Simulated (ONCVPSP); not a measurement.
# O: generating and testing an ONCV potential

Task: generate the file, and judge it by its errors in other configurations, its logarithmic derivatives, its ghosts and its cutoff.

The numbers are computed with ONCVPSP 4.0.1 (LDA (Perdew-Wang 92), non-relativistic, spin-unpolarised reference atom).

### Step 1. Settings

The settings as typed:

```json
{
 "element": "oxygen (O, Z = 8)",
 "type": "optimised norm-conserving Vanderbilt (ONCV)",
 "frozen core": "[He]",
 "valence charge": "6",
 "reference configuration": "2s2 2p4",
 "partial waves": "2s: rc 0.80 bohr, ncon 4, nbas 7, qcut 8.2 1/bohr, 2 projectors, debl 2.7 Ha; 2p: rc 2.20 bohr, ncon 3, nbas 7, qcut 5.9 1/bohr, 3 projectors, debl 2.3 Ha; d scattering state at 0.14 Ha: rc 2.05 bohr, ncon 4, nbas 8, qcut 4.3 1/bohr, 2 projectors, debl 1.5 Ha",
 "local potential": "polynomial inside 0.60 bohr (lpopt 1, dvloc0 -1 Ha)",
 "core correction": "Teter function, fcfact 2.25, rcfact 1.25"
}
```

The outer shells as boxes (Hund's rule for the drawing; the calculation is spin-unpolarised):

```
[He] core
2s [↑↓]
2p [↑↓][↑ ][↑ ]
```

An earlier all-electron run gives the scale for the radii.

All-electron outer shells of the reference configuration (LDA (PZ), non-relativistic, ld1.x):

```
shell  level (eV)  outermost node (bohr)  outermost maximum (bohr)
   1s     -510.46                      –                      0.13
   2s      -23.71                   0.28                      0.88
   2p       -9.21                      –                      0.82
```

### Step 2. Generating the potential

The input, O.dat:

```
# ATOM AND REFERENCE CONFIGURATION
# atsym  z   nc   nv     iexc    psfile
  O 8.00    1    2  -001012      upf
#
#   n    l    f
    1    0    2.00
    2    0    2.00
    2    1    4.00
#
# PSEUDOPOTENTIAL AND OPTIMIZATION
# lmax
    2
#
#   l,   rc,      ep,       ncon, nbas, qcut
    0    0.80    0.00    4    7    8.20
    1    2.20    0.00    3    7    5.90
    2    2.05    0.14    4    8    4.30
#
# LOCAL POTENTIAL
# lloc, lpopt,  rc(5),   dvloc0
    4    1    0.60   -1.00
#
# VANDERBILT-KLEINMAN-BYLANDER PROJECTORs
# l, nproj, debl
    0    2    2.70
    1    3    2.30
    2    2    1.50
#
# MODEL CORE CHARGE
# icmod, fcfact, rcfact
    3    2.25    1.25
#
# LOG DERIVATIVE ANALYSIS
# epsh1, epsh2, depsh
   -2.00    5.00    0.02
#
# OUTPUT GRID
# rlmax, drl
    6.00    0.01
#
# TEST CONFIGURATIONS
# ncnf
    4
# nvcnf
#   n    l    f
    2
    2    0    2.00
    2    1    3.00
#
    2
    2    0    2.00
    2    1    2.00
#
    2
    2    0    2.00
    2    1    1.00
#
    2
    2    0    2.00
    2    1    0.00
#
```

Command:

```
$ oncvpspnr.x < O.dat > O.out
```

The output, O.out (without the consistency checks and plot data):

```text
ONCVPSP  (Optimized Norm-Conservinng Vanderbilt PSeudopotential)
scalar-relativistic version 4.0.1

#   n    l    f        energy (Ha)
    1    0    2.00    -1.8758135E+01
    2    0    2.00    -8.7122088E-01
    2    1    4.00    -3.3826046E-01

Reference configufation results
  iterations    24
  all-electron total energy (Ha)   -7.44706521D+01

Begin loop to  construct optimized pseudo wave functions
and semi-local pseudopoentials for all angular momenta

   Wellstate for l =  0  n =  3
     eigenvalue =   1.8288
     asymptotic potential =   2.3288
     half-point radius =  1.8967

Calculating optimized projector #   1

 for l=   0

    Fraction of norm inside rc  0.272630
    Optimizing pswf for qcut=   8.18 a_B^-1,  ecut=  33.48 Ha
    Residual kinetic energy error=  3.06D-03 Ha

    Energy error per electron        Cutoff
         Ha          eV             Ha
         0.01000     0.27211       26.50
         0.00100     0.02721       63.95
         0.00010     0.00272      163.93
         0.00001     0.00027      195.90

Calculating optimized projector #   2

 for l=   0

    Fraction of norm inside rc  0.102248
    Optimizing pswf for qcut=   8.18 a_B^-1,  ecut=  33.48 Ha
    Residual kinetic energy error=  2.30D-03 Ha

    Energy error per electron        Cutoff
         Ha          eV             Ha
         0.01000     0.27211       24.91
         0.00100     0.02721       40.20
         0.00010     0.00272      219.05
         0.00001     0.00027      274.95

   Wellstate for l =  1  n =  4
     eigenvalue =   1.9617
     asymptotic potential =   2.4617
     half-point radius =  3.5386

   Wellstate for l =  1  n =  6
     eigenvalue =   4.2617
     asymptotic potential =   4.7617
     half-point radius =  4.2176

Calculating optimized projector #   1

 for l=   1

    Fraction of norm inside rc  0.897218
    Optimizing pswf for qcut=   5.90 a_B^-1,  ecut=  17.39 Ha
    Residual kinetic energy error=  5.06D-06 Ha

    Energy error per electron        Cutoff
         Ha          eV             Ha
         0.01000     0.27211       10.48
         0.00100     0.02721       12.96
         0.00010     0.00272       15.05
         0.00001     0.00027       17.12

Calculating optimized projector #   2

 for l=   1

    Fraction of norm inside rc  0.326630
    Optimizing pswf for qcut=   5.90 a_B^-1,  ecut=  17.39 Ha
    Residual kinetic energy error=  1.81D-04 Ha

    Energy error per electron        Cutoff
         Ha          eV             Ha
         0.01000     0.27211       13.05
         0.00100     0.02721       15.72
         0.00010     0.00272       20.93
         0.00001     0.00027       55.85

Calculating optimized projector #   3

 for l=   1

    Fraction of norm inside rc  0.134260
    Optimizing pswf for qcut=   5.90 a_B^-1,  ecut=  17.39 Ha
    Residual kinetic energy error=  2.69D-03 Ha

    Energy error per electron        Cutoff
         Ha          eV             Ha
         0.01000     0.27211       15.51
         0.00100     0.02721       20.66
         0.00010     0.00272       53.21
         0.00001     0.00027       73.94

   Wellstate for l =  2  n =  3
     eigenvalue =   0.1400
     asymptotic potential =   0.6400
     half-point radius = 14.4289

   Wellstate for l =  2  n =  4
     eigenvalue =   1.6400
     asymptotic potential =   2.1400
     half-point radius =  3.8591

Calculating optimized projector #   1

 for l=   2

    Fraction of norm inside rc  0.003384
    Optimizing pswf for qcut=   4.30 a_B^-1,  ecut=   9.24 Ha
    Residual kinetic energy error=  1.86D-06 Ha

    Energy error per electron        Cutoff
         Ha          eV             Ha
         0.01000     0.27211        0.33
         0.00100     0.02721        1.00
         0.00010     0.00272        3.37
         0.00001     0.00027        6.80

Calculating optimized projector #   2

 for l=   2

    Fraction of norm inside rc  0.322544
    Optimizing pswf for qcut=   4.30 a_B^-1,  ecut=   9.24 Ha
    Residual kinetic energy error=  3.51D-03 Ha

    Energy error per electron        Cutoff
         Ha          eV             Ha
         0.01000     0.27211        7.36
         0.00100     0.02721       11.03
         0.00010     0.00272       23.20
         0.00001     0.00027       57.78

Construct Vanderbilt / Kleinmman-Bylander projectors

B matrix Hermiticity error, ll=   0
   1   2    1.5741E-08

  Orthonormal projector coefficients  1.8341E+01  5.7142E+00

B matrix Hermiticity error, ll=   1
   1   2   -1.4440E-08
   1   3    2.6775E-08
   2   3   -1.3908E-07

  Orthonormal projector coefficients  4.2959E+01 -1.8265E+00 -9.6185E-01

B matrix Hermiticity error, ll=   2
   1   2   -1.5171E-09

  Orthonormal projector coefficients -1.1460E+01 -2.0139E+00

Model core correction analysis
  based on d2Exc/dn_idn_j

d2excae - all-electron derivatives

   -5.116955D-02   -4.491686D-02
   -4.491819D-02   -4.348010D-02

d2excps - pseudofunction derivatives with no core correction

   -5.416476D-02   -4.599354D-02
   -4.599514D-02   -4.287848D-02

rms 2nd derivative error    1.706774E-03

rmatch, rhocmatch    0.4238    6.0337

Teter function model core charge with specified parameters

d2excps - pseudofunction derivatives with core correction

   -5.284090D-02   -4.547208D-02
   -4.547333D-02   -4.265070D-02

rms 2nd derivative error    1.012145E-03

Pseudoatom total energy  -15.002317

Diagnostic tests using Vanderbilt-Kleinman-Bylander pseudopotentials
  1 or more projectors used as specified by nproj input data

   l    rcore       rmatch      e in        delta e   norm test  slope test

   0   0.8037126   0.8281151  -0.8712209   0.0000000   1.0000000   0.9999999
   0   0.8037126   0.8281151   1.8287791   0.0000001   1.0000000   1.0000000

   1   2.2088160   2.2758804  -0.3382605  -0.0000125   0.9999242   0.9999023
   1   2.2088160   2.2758804   1.9617395  -0.0000832   0.9999520   0.9999520
   1   2.2088160   2.2758804   4.2617395  -0.0001249   1.0000977   1.0000977

   2   2.0558137   2.1182327   0.1400000  -0.0000000   0.9999996   0.9999996
   2   2.0558137   2.1182327   1.6400000   0.0000000   1.0000000   1.0000000

 Testing for bound ghosts
   n   l    E NL Schr. Eq   E Basis Diag.   E Cutoff

   1   0       -0.871221       -0.784439    288.46

   2   1       -0.338273       -0.338145     62.11

       2                       -0.049915     80.62  WARNING - GHOST(-)

 Testing for highly-localized positive-energy ghosts
       l    <radius>/rc     E Basis Diag.   E Cutoff

       1        0.368052       65.746802     62.11  WARNING - GHOST(+)

Test configuration 0

   n   l     f        eae           eps        diff
   1   0  2.0000  -18.75813469
   2   0  2.0000   -0.87122088   -0.87122087    1.02D-08
   2   1  4.0000   -0.33826046   -0.33827300   -1.25D-05

    Total energies and differences
      AE_ref= -7.44706521D+01  AE_tst= -7.44706521D+01  dif=  0.00D+00
      PS_ref= -1.50023172D+01  PS_tst= -1.50023172D+01  dif= -3.55D-15
      PSP excitation error=  3.55D-15

Test configuration 1

   n   l     f        eae           eps        diff
   1   0  2.0000  -19.45095387
   2   0  2.0000   -1.44604177   -1.43867324    7.37D-03
   2   1  3.0000   -0.90393458   -0.88276793    2.12D-02

    Total energies and differences
      AE_ref= -7.44706521D+01  AE_tst= -7.38608776D+01  dif=  6.10D-01
      PS_ref= -1.50023172D+01  PS_tst= -1.44007329D+01  dif=  6.02D-01
      PSP excitation error=  8.19D-03

Test configuration 2

   n   l     f        eae           eps        diff
   1   0  2.0000  -20.33816242
   2   0  2.0000   -2.13007831   -2.09527740    3.48D-02
   2   1  2.0000   -1.59347850   -1.51655691    7.69D-02

    Total energies and differences
      AE_ref= -7.44706521D+01  AE_tst= -7.26216848D+01  dif=  1.85D+00
      PS_ref= -1.50023172D+01  PS_tst= -1.32072620D+01  dif=  1.80D+00
      PSP excitation error=  5.39D-02

Test configuration 3

   n   l     f        eae           eps        diff
   1   0  2.0000  -21.40417755
   2   0  2.0000   -2.90451652   -2.81612925    8.84D-02
   2   1  1.0000   -2.39034334   -2.21406566    1.76D-01

    Total energies and differences
      AE_ref= -7.44706521D+01  AE_tst= -7.06381660D+01  dif=  3.83D+00
      PS_ref= -1.50023172D+01  PS_tst= -1.13464389D+01  dif=  3.66D+00
      PSP excitation error=  1.77D-01

Test configuration 4

   n   l     f        eae           eps        diff
   1   0  2.0000  -22.63802019
   2   0  2.0000   -3.75482513   -3.58256901    1.72D-01

    Total energies and differences
      AE_ref= -7.44706521D+01  AE_tst= -6.78098861D+01  dif=  6.66D+00
      PS_ref= -1.50023172D+01  PS_tst= -8.76438110D+00  dif=  6.24D+00
      PSP excitation error=  4.23D-01
```

The banner says scalar-relativistic, but this is the non-relativistic program.

It took 2.4 s on 1 thread, shared host.

All-electron and pseudo partial waves u(r) = r·R(r), from the program's wave files:

| r (bohr) | 2p AE | 2p PS |
| --- | --- | --- |
| 0.110 | 0.1209 | 0.0290 |
| 0.220 | 0.3303 | 0.1118 |
| 0.330 | 0.5227 | 0.2370 |
| 0.440 | 0.6686 | 0.3876 |
| 0.550 | 0.7655 | 0.5442 |
| 0.660 | 0.8205 | 0.6882 |
| 0.770 | 0.8427 | 0.8044 |
| 0.880 | 0.8408 | 0.8829 |
| 0.990 | 0.8221 | 0.9206 |
| 1.100 | 0.7923 | 0.9198 |
| 1.210 | 0.7556 | 0.8875 |
| 1.320 | 0.7149 | 0.8331 |
| 1.430 | 0.6723 | 0.7665 |
| 1.540 | 0.6294 | 0.6964 |
| 1.650 | 0.5870 | 0.6292 |
| 1.760 | 0.5460 | 0.5687 |
| 1.870 | 0.5065 | 0.5165 |
| 1.980 | 0.4690 | 0.4721 |
| 2.090 | 0.4336 | 0.4341 |
| 2.200 | 0.4003 | 0.4003 |
| 2.310 | 0.3691 | 0.3691 |
| 2.420 | 0.3400 | 0.3400 |
| 2.530 | 0.3129 | 0.3129 |
| 2.640 | 0.2877 | 0.2878 |
| 2.750 | 0.2644 | 0.2644 |
| 2.860 | 0.2428 | 0.2428 |

Densities times 4π (e/bohr³); a dash where the program caps the true core:

| r (bohr) | pseudo valence | true core | model core |
| --- | --- | --- | --- |
| 0.110 | 1.869 | – | 11.84 |
| 0.330 | 4.622 | 23.76 | 3.78 |
| 0.550 | 7.394 | 0.9883 | 0.2722 |
| 0.770 | 7.335 | 0.04437 | 0.0002016 |
| 0.990 | 5.261 | 0.002119 | 5.115e-05 |
| 1.210 | 3.12 | 0.0001056 | 8.928e-06 |
| 1.430 | 1.645 | 5.425e-06 | 1.384e-06 |
| 1.650 | 0.8304 | 2.88e-07 | 0 |
| 1.870 | 0.4291 | 0 | 0 |
| 2.090 | 0.2342 | 0 | 0 |
| 2.310 | 0.1329 | 0 | 0 |
| 2.530 | 0.07658 | 0 | 0 |
| 2.750 | 0.0447 | 0 | 0 |

### Step 3. Transferability, from the output's test configurations

Excitation and ionisation energies from 2s2 2p4, with the error of the potential.

| valence configuration | charge | ΔE all-electron (eV) | error AE − PS (meV) |
| --- | --- | --- | --- |
| 2s2 2p3 | +1 | 16.593 | +223 |
| 2s2 2p2 | +2 | 50.313 | +1467 |
| 2s2 2p1 | +3 | 104.298 | +4816 |
| 2s2 2p0 | +4 | 181.253 | +11510 |

### Step 4. Scattering by logarithmic derivatives

Taken from the files of the generation run. The phase is arctan(r·R′/R) of the radial function R, unwrapped, with energies in Ha. A pole is an energy at which the radial function vanishes at the test radius. The pseudo phase is shifted by a multiple of π to meet the all-electron one at the reference energy. Levels narrower than the energy grid can be missing from the poles. Where the grid stepped over a known ghost or core level, its pole and its step of π were put in at the level's energy. The last column is the largest difference on the grid between −0.5 and +0.5 Ha.

```tsv
channel	radius (bohr)	reference (Ha)	poles AE	poles PS	window around the reference with phases within 0.05 rad (Ha)	largest difference near zero (rad)
s	0.81	-0.87	none	none	the whole range	0.000
p	2.24	-0.34	-0.17, 2.86	-0.17, 2.86	the whole range	0.001
d	2.08	0.14	2.51	-0.05, 2.53	-0.1 to 3.5	3.139
```

Phases (rad) along the scan:

| E (Ha) | d AE | d PS | s AE | s PS |
| --- | --- | --- | --- | --- |
| -1.98 | 1.296 | 4.437 | -0.295 | -0.295 |
| -1.62 | 1.269 | 4.409 | -0.433 | -0.433 |
| -1.26 | 1.232 | 4.372 | -0.562 | -0.562 |
| -0.90 | 1.181 | 4.320 | -0.678 | -0.678 |
| -0.54 | 1.103 | 4.243 | -0.781 | -0.781 |
| -0.18 | 0.975 | 4.113 | -0.872 | -0.872 |
| 0.18 | 0.725 | 0.725 | -0.951 | -0.951 |
| 0.54 | 0.177 | 0.180 | -1.020 | -1.020 |
| 0.90 | -0.622 | -0.620 | -1.080 | -1.081 |
| 1.26 | -1.098 | -1.098 | -1.133 | -1.133 |
| 1.62 | -1.322 | -1.322 | -1.179 | -1.179 |
| 1.98 | -1.448 | -1.448 | -1.220 | -1.220 |
| 2.34 | -1.536 | -1.533 | -1.257 | -1.257 |
| 2.70 | -1.609 | -1.603 | -1.290 | -1.290 |
| 3.06 | -1.686 | -1.669 | -1.319 | -1.319 |
| 3.42 | -1.787 | -1.743 | -1.346 | -1.346 |
| 3.78 | -1.971 | -1.845 | -1.370 | -1.370 |
| 4.14 | -2.497 | -2.015 | -1.393 | -1.393 |
| 4.50 | -3.742 | -2.390 | -1.413 | -1.413 |
| 4.86 | -4.277 | -3.238 | -1.433 | -1.433 |

### Step 5. Convergence and ghost test

From the same output: the cutoffs (Ha) at which the residual kinetic energy of the hardest occupied pseudo-wave falls to 1 and 0.1 mHa per electron are 64 Ha and 164 Ha.

The program's own ghost test: GHOST(-) flagged for d at -1.36 eV; GHOST(+) flagged for p at 1789.1 eV.

Cutoff (Ha) at which the first wave of each channel reaches a given error (Ha per electron):

| error | s | p | d |
| --- | --- | --- | --- |
| 1.0e-02 | 26.5 | 10.5 | 0.3 |
| 3.2e-03 | 33.5 | 11.8 | 0.5 |
| 1.0e-03 | 64.0 | 13.0 | 1.0 |
| 3.2e-04 | 135.6 | 14.0 | 1.9 |
| 1.0e-04 | 163.9 | 15.1 | 3.4 |
| 3.2e-05 | 181.1 | 16.1 | 5.1 |
| 1.0e-05 | 195.9 | 17.1 | 6.8 |

### Step 6. Summary of results

| quantity | value |
| --- | --- |
| cutoffs for 1 and 0.1 mHa per electron, occupied waves | 64 Ha and 164 Ha |
| bound ghosts | d at -1.36 eV |
| GHOST(+) flags | none at low energy (1 near or above the test basis's cutoff) |
| largest test error (AE − PS) | +11510 meV, for 2s2 2p0 |
| largest phase difference near zero energy, channels read | 3.139 rad |
| rms error of d²Exc/dn², without and with the model core | 1.71 and 1.01 mHa |

What this shows: A bound ghost (d) makes it unfit for use: electrons can fall into a state that the atom doesn't have. The worst unpolarised test, 2s2 2p0, is off by 11510 meV on 181.3 eV; by total energies transferability rates as poor. That test lies far up in energy; among those under 40 eV, nearer to bonding, the largest error is 223 meV. By its cutoff, 64 Ha for the looser tolerance, it is hard. The tighter tolerance needs 164 Ha, and converged work needs a cutoff nearer that. At the looser tolerance the 2s wave is the slowest; 2p needs 13 Ha. Near zero energy the largest phase difference among the channels read is 3.14 rad, in the d channel. A step near π is an extra or missing state, not a misfit of shape. The pseudo curves have a pole with no partner nearby in the atom's: d at -0.05 Ha. All of this concerns the isolated atom, not yet a solid.
